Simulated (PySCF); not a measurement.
# B2BrH4NO: electronic excitations at several levels of theory, part 2 of 2

PySCF 2.14.0. Atoms count from 0. Earlier steps stand in the parts before.

### Step 9. Ultraviolet spectrum: PBE0/6-31G*

Job settings and geometry (Å):

```
{"job": {"kind": "uv", "xc": "PBE0", "basis": "6-31G*"}, "charge": 0, "multiplicity": 1}
B     -1.781016     0.600893     0.391404
O     -0.428750     0.618329     0.418410
B      0.525050    -0.229398    -0.087617
N      1.780866    -0.287474     0.505206
Br     0.161109    -1.329165    -1.644512
H     -2.374371    -0.339839    -0.085991
H     -2.352895     1.550459     0.875151
H      2.006339     0.275836     1.315258
H      2.522773    -0.883977     0.169487
```

Method: TDDFT PBE0/6-31G*, vertical, gas phase, core orbitals frozen in the response.

What it wrote:

```text
coarse grid: 37880 points
cycle   1  E = -2755.4917918433  dE = -5.198e-01  |g| = 6.332e-01  |ddm| = 2.805e+00
cycle   2  E = -2755.3938310138  dE =  9.796e-02  |g| = 9.570e-01  |ddm| = 1.106e+00
cycle   3  E = -2755.5687993931  dE = -1.750e-01  |g| = 9.180e-02  |ddm| = 7.332e-01
cycle   4  E = -2755.5704521592  dE = -1.653e-03  |g| = 4.038e-02  |ddm| = 1.183e-01
cycle   5  E = -2755.5707898517  dE = -3.377e-04  |g| = 7.680e-03  |ddm| = 3.412e-02
cycle   6  E = -2755.5708040970  dE = -1.425e-05  |g| = 3.204e-03  |ddm| = 1.161e-02
cycle   7  E = -2755.5708058864  dE = -1.789e-06  |g| = 3.639e-04  |ddm| = 3.340e-03
final grid: 79184 points
cycle   8  E = -2755.5707988954  dE =  4.648e-09  |g| = 4.389e-04  |ddm| = 9.382e-04
cycle   9  E = -2755.5707988613  dE =  3.417e-08  |g| = 5.761e-04  |ddm| = 1.061e-03
cycle  10  E = -2755.5707989462  dE = -8.496e-08  |g| = 4.252e-05  |ddm| = 5.970e-04
cycle  11  E = -2755.5707989466  dE = -3.747e-10  |g| = 6.671e-06  |ddm| = 3.500e-05
converged SCF energy = -2755.5707989466

Static polarisability (au): isotropic 47.699, principal 28.744 56.121 58.232

Singlet excitations
state   eV       nm        f      main configurations
  1   5.9356    208.9   0.00350   H-2->L 0.74, H->L 0.22
  2   6.4741    191.5   0.00199   H-1->L 0.90
  3   6.5328    189.8   0.02962   H->L 0.68, H-2->L 0.23, H-1->L 0.08
  4   7.4712    165.9   0.12280   H-3->L 0.94
  5   8.0340    154.3   0.00142   H-1->L+1 0.94
  6   8.1691    151.8   0.07668   H->L+1 0.74, H->L+2 0.15
  7   8.1871    151.4   0.00641   H-4->L 0.58, H-2->L+1 0.29
  8   8.4209    147.2   0.03584   H-2->L+1 0.33, H-4->L 0.29, H->L+2 0.27
  9   8.5759    144.6   0.05684   H->L+2 0.47, H-2->L+1 0.27, H->L+1 0.13
 10   8.6870    142.7   0.00858   H-1->L+2 0.90

Triplet excitations (Tamm-Dancoff, eV): 5.3871 5.9902 6.3834 6.7270
```

Run time: 9.2 s. Hardware: 1 thread of Arm Neoverse V1, shared host; peak memory 0.57 GiB.

This run: HOMO -7.96 eV, LUMO -0.52 eV; lowest singlet 5.94 eV.

### Step 10. TDDFT and polarisability: PBE0/def2-SVP

The job, as its differences from that of step 9:

```diff
@@ -1,2 +1,2 @@
-{"job": {"kind": "uv", "xc": "PBE0", "basis": "6-31G*"}, "charge": 0, "multiplicity": 1}
+{"job": {"kind": "uv", "xc": "PBE0", "basis": "def2-SVP"}, "charge": 0, "multiplicity": 1}
 B     -1.781016     0.600893     0.391404
```

Method: TDDFT PBE0/def2-SVP, vertical, gas phase, core orbitals frozen in the response.

What it wrote:

```text
coarse grid: 37880 points
cycle   1  E = -2755.3676256508  dE = -5.678e-01  |g| = 6.206e-01  |ddm| = 3.102e+00
cycle   2  E = -2755.2691497565  dE =  9.848e-02  |g| = 9.497e-01  |ddm| = 1.174e+00
cycle   3  E = -2755.4411441679  dE = -1.720e-01  |g| = 8.847e-02  |ddm| = 7.737e-01
cycle   4  E = -2755.4426102500  dE = -1.466e-03  |g| = 4.071e-02  |ddm| = 1.114e-01
cycle   5  E = -2755.4429611068  dE = -3.509e-04  |g| = 7.226e-03  |ddm| = 3.548e-02
cycle   6  E = -2755.4429731479  dE = -1.204e-05  |g| = 3.111e-03  |ddm| = 1.040e-02
cycle   7  E = -2755.4429749366  dE = -1.789e-06  |g| = 3.816e-04  |ddm| = 3.200e-03
final grid: 79184 points
cycle   8  E = -2755.4429702068  dE =  6.838e-09  |g| = 4.516e-04  |ddm| = 9.920e-04
cycle   9  E = -2755.4429701693  dE =  3.743e-08  |g| = 5.948e-04  |ddm| = 1.064e-03
cycle  10  E = -2755.4429702612  dE = -9.182e-08  |g| = 4.206e-05  |ddm| = 5.999e-04
cycle  11  E = -2755.4429702615  dE = -3.483e-10  |g| = 7.271e-06  |ddm| = 3.671e-05
converged SCF energy = -2755.4429702615

Static polarisability (au): isotropic 48.379, principal 31.324 55.805 58.007

Singlet excitations
state   eV       nm        f      main configurations
  1   5.7933    214.0   0.00261   H-2->L 0.77, H->L 0.20
  2   6.2721    197.7   0.00058   H-1->L 0.94
  3   6.3469    195.3   0.02214   H->L 0.73, H-2->L 0.21
  4   7.3623    168.4   0.11448   H-3->L 0.95
  5   7.8969    157.0   0.00131   H-1->L+1 0.94
  6   8.0832    153.4   0.03311   H->L+1 0.41, H->L+2 0.39, H-4->L 0.12
  7   8.0990    153.1   0.01140   H-4->L 0.63, H-2->L+1 0.18
  8   8.2367    150.5   0.04314   H->L+2 0.46, H->L+1 0.26, H-2->L+1 0.10
  9   8.3892    147.8   0.05519   H-2->L+1 0.64, H-4->L 0.10, H->L+1 0.09
 10   8.5775    144.5   0.04371   H-1->L+2 0.82

Triplet excitations (Tamm-Dancoff, eV): 5.2128 5.9309 6.1882 6.6104
```

It took 10 s on 1 thread of Arm Neoverse V1, shared host; peak memory 0.56 GiB.

This run: HOMO -7.98 eV, LUMO -0.72 eV; lowest singlet 5.79 eV.

### Step 11. Ultraviolet spectrum: PBE0/def2-TZVP

The job, as its differences from that of step 10:

```diff
@@ -1,2 +1,2 @@
-{"job": {"kind": "uv", "xc": "PBE0", "basis": "def2-SVP"}, "charge": 0, "multiplicity": 1}
+{"job": {"kind": "uv", "xc": "PBE0", "basis": "def2-TZVP"}, "charge": 0, "multiplicity": 1}
 B     -1.781016     0.600893     0.391404
```

With the program's defaults for keys left out, this is: TDDFT PBE0/def2-TZVP, vertical, gas phase, core orbitals frozen in the response.

What it wrote:

```text
coarse grid: 37880 points
cycle   1  E = -2755.8738356730  dE = -5.276e-01  |g| = 7.130e-01  |ddm| = 2.348e+00
cycle   2  E = -2755.7524935341  dE =  1.213e-01  |g| = 1.071e+00  |ddm| = 8.732e-01
cycle   3  E = -2755.9554819188  dE = -2.030e-01  |g| = 1.224e-01  |ddm| = 5.543e-01
cycle   4  E = -2755.9580185464  dE = -2.537e-03  |g| = 4.361e-02  |ddm| = 9.150e-02
cycle   5  E = -2755.9583795385  dE = -3.610e-04  |g| = 1.351e-02  |ddm| = 3.046e-02
cycle   6  E = -2755.9584153937  dE = -3.586e-05  |g| = 2.250e-03  |ddm| = 9.349e-03
cycle   7  E = -2755.9584164602  dE = -1.066e-06  |g| = 7.560e-04  |ddm| = 2.153e-03
final grid: 79184 points
cycle   8  E = -2755.9584344406  dE =  9.193e-08  |g| = 1.018e-03  |ddm| = 2.078e-03
cycle   9  E = -2755.9584342097  dE =  2.309e-07  |g| = 1.414e-03  |ddm| = 1.783e-03
cycle  10  E = -2755.9584346965  dE = -4.868e-07  |g| = 9.447e-05  |ddm| = 1.023e-03
cycle  11  E = -2755.9584346980  dE = -1.520e-09  |g| = 6.729e-06  |ddm| = 4.326e-05
cycle  12  E = -2755.9584346980  dE = -3.183e-12  |g| = 4.351e-06  |ddm| = 6.498e-06
converged SCF energy = -2755.9584346980

Static polarisability (au): isotropic 57.747, principal 42.246 64.732 66.263

Singlet excitations
state   eV       nm        f      main configurations
  1   5.7640    215.1   0.00259   H-2->L 0.73, H->L 0.24
  2   6.2838    197.3   0.00108   H-1->L 0.88, H->L 0.09
  3   6.3340    195.7   0.02422   H->L 0.66, H-2->L 0.23, H-1->L 0.10
  4   7.2892    170.1   0.09972   H-3->L 0.95
  5   7.4664    166.1   0.00183   H->L+1 0.95
  6   7.6865    161.3   0.00575   H-1->L+2 0.67, H-1->L+1 0.27
  7   7.8505    157.9   0.01489   H-1->L+1 0.42, H-1->L+2 0.25, H->L+2 0.25
  8   7.9511    155.9   0.04388   H->L+2 0.27, H-2->L+2 0.19, H-1->L+1 0.15
  9   8.0156    154.7   0.07991   H-4->L 0.40, H->L+2 0.24, H-2->L+2 0.12
 10   8.1441    152.2   0.06506   H-2->L+1 0.38, H-4->L 0.28, H-2->L+2 0.12

Triplet excitations (Tamm-Dancoff, eV): 5.1867 5.9392 6.1973 6.6120
```

It took 25 s on 1 thread of Arm Neoverse V1, shared host; peak memory 0.9 GiB.

Key values: HOMO -8.13 eV, LUMO -0.89 eV; lowest singlet 5.76 eV.

### Step 12. Ultraviolet spectrum: PBE0/aug-cc-pVDZ

The job, as its differences from that of step 11:

```diff
@@ -1,2 +1,2 @@
-{"job": {"kind": "uv", "xc": "PBE0", "basis": "def2-TZVP"}, "charge": 0, "multiplicity": 1}
+{"job": {"kind": "uv", "xc": "PBE0", "basis": "aug-cc-pVDZ"}, "charge": 0, "multiplicity": 1}
 B     -1.781016     0.600893     0.391404
```

Method: TDDFT PBE0/aug-cc-pVDZ, vertical, gas phase, core orbitals frozen in the response.

What it wrote:

```text
coarse grid: 37880 points
cycle   1  E = -2755.8054694580  dE = -4.881e-01  |g| = 6.236e-01  |ddm| = 6.844e+00
cycle   2  E = -2755.6979146298  dE =  1.076e-01  |g| = 9.778e-01  |ddm| = 2.124e+00
cycle   3  E = -2755.8799553184  dE = -1.820e-01  |g| = 9.097e-02  |ddm| = 1.188e+00
cycle   4  E = -2755.8815661351  dE = -1.611e-03  |g| = 3.872e-02  |ddm| = 2.004e-01
cycle   5  E = -2755.8818859293  dE = -3.198e-04  |g| = 9.219e-03  |ddm| = 6.514e-02
cycle   6  E = -2755.8819074264  dE = -2.150e-05  |g| = 2.236e-03  |ddm| = 2.135e-02
cycle   7  E = -2755.8819084262  dE = -9.998e-07  |g| = 7.083e-04  |ddm| = 4.957e-03
final grid: 79184 points
cycle   8  E = -2755.8818918125  dE =  7.702e-08  |g| = 9.210e-04  |ddm| = 4.211e-03
cycle   9  E = -2755.8818916248  dE =  1.877e-07  |g| = 1.240e-03  |ddm| = 3.516e-03
cycle  10  E = -2755.8818920517  dE = -4.269e-07  |g| = 7.874e-05  |ddm| = 2.004e-03
cycle  11  E = -2755.8818920530  dE = -1.308e-09  |g| = 9.622e-06  |ddm| = 1.175e-04
cycle  12  E = -2755.8818920530  dE = -1.728e-11  |g| = 2.718e-06  |ddm| = 2.214e-05
converged SCF energy = -2755.8818920530

Static polarisability (au): isotropic 61.957, principal 46.722 68.644 70.505

Singlet excitations
state   eV       nm        f      main configurations
  1   5.7103    217.1   0.00302   H-2->L 0.71, H->L 0.26
  2   6.2137    199.5   0.00171   H-1->L 0.83, H->L 0.12
  3   6.2558    198.2   0.02688   H->L 0.61, H-2->L 0.23, H-1->L 0.14
  4   6.7546    183.6   0.00100   H->L+1 0.95
  5   7.0964    174.7   0.01648   H-1->L+1 0.87
  6   7.2237    171.6   0.13646   H-3->L 0.89
  7   7.4325    166.8   0.01632   H-2->L+1 0.89
  8   7.5841    163.5   0.00056   H-1->L+4 0.68, H-1->L+2 0.14
  9   7.6003    163.1   0.05820   H->L+2 0.39, H->L+5 0.20, H->L+3 0.17
 10   7.7297    160.4   0.04687   H->L+3 0.55, H->L+2 0.15, H-3->L+1 0.08

Triplet excitations (Tamm-Dancoff, eV): 5.1336 5.8796 6.1326 6.5350
```

Wall time 20 s (1 thread of Arm Neoverse V1, shared host); peak memory 0.76 GiB.

Key values: HOMO -8.15 eV, LUMO -1.00 eV; lowest singlet 5.71 eV.

### Step 13. Run by run: electronic excitations

Excitations and ground-state properties, with basis size and wall time:

```csv
run,lowest singlet (eV),brightest (eV),f,gap (eV),α (Å³),μ (D),functions,time
B3LYP/def2-SVPD,5.68,7.06,0.143,6.72,9.28,2.46,156,2 min
PBE0/def2-SVPD,5.74,7.34,0.133,7.21,9.16,2.49,156,98 s
BHandHLYP/def2-SVPD,6.20,8.27,0.158,9.41,8.80,2.36,156,91 s
CAM-B3LYP/def2-SVPD,5.82,7.86,0.110,9.64,9.09,2.43,156,1.9 min
wB97X-D/def2-SVPD,5.96,7.97,0.154,11.01,9.08,2.45,156,99 s
LC-wPBE/def2-SVPD,5.91,8.61,0.157,12.23,8.87,2.47,156,2.2 min
PBE0/6-31G*,5.94,7.47,0.123,7.44,7.07,2.86,96,9.2 s
PBE0/def2-SVP,5.79,7.36,0.114,7.26,7.17,2.78,108,10 s
PBE0/def2-TZVP,5.76,7.29,0.100,7.24,8.56,2.52,196,25 s
PBE0/aug-cc-pVDZ,5.71,7.22,0.136,7.15,9.18,2.50,164,20 s
```

### Step 14. What came out

This closing draws on all 2 parts.

| quantity | value |
| --- | --- |
| point group | C1 |
| rotational constants (main isotopes) | 4.66, 2.27, 1.54 GHz |
| lowest singlet (B3LYP/def2-SVPD) | 5.68 eV (218 nm), f = 0.005 |
| brightest single state of those computed | state 6, 7.06 eV, f = 0.143 |
| lowest triplet | 5.19 eV |
| vertical ionisation energy (ΔSCF) | 10.12 eV |
| vertical electron affinity (ΔSCF) | -0.66 eV (unbound: the value hangs on the basis) |
| range of the lowest singlet | 5.68 to 6.20 eV |

Single values in the summary come from the first sound run of each kind (B3LYP/def2-SVPD), which need not be the best level. The start of the PBE0/def2-SVP relaxation was shaken at random by about 0.01 Å, so part of the energy gained, and of the first lengths quoted, undoes that. Relaxing lowered the energy by 0.365 eV in 27 steps; the close pair that moved most is B0–O1, from 1.279 to 1.353 Å. No frequency check was run at this level, so the end point may be a saddle. The lowest singlet, at 5.68 eV, is HOMO−2→LUMO 0.66, HOMO→LUMO 0.32 and is weak; of the 10 states computed, the strongest absorption comes from state 6 at 7.06 eV (the last state computed absorbs too, and its partners may lie past the list). The lowest triplet lies 0.49 eV below the lowest singlet (triplets in Tamm-Dancoff, singlets in full TDDFT). ΔSCF puts the ionisation energy at 10.12 eV, 2.20 eV above −ε(HOMO). The lowest singlet runs from 5.68 eV (B3LYP/def2-SVPD) to 6.20 eV (BHandHLYP/def2-SVPD), while the orbital gap spans 6.72 to 12.23 eV. The lowest state need not be the same one in every run. The runs solved for a few states only, so the brightest column depends on that window.
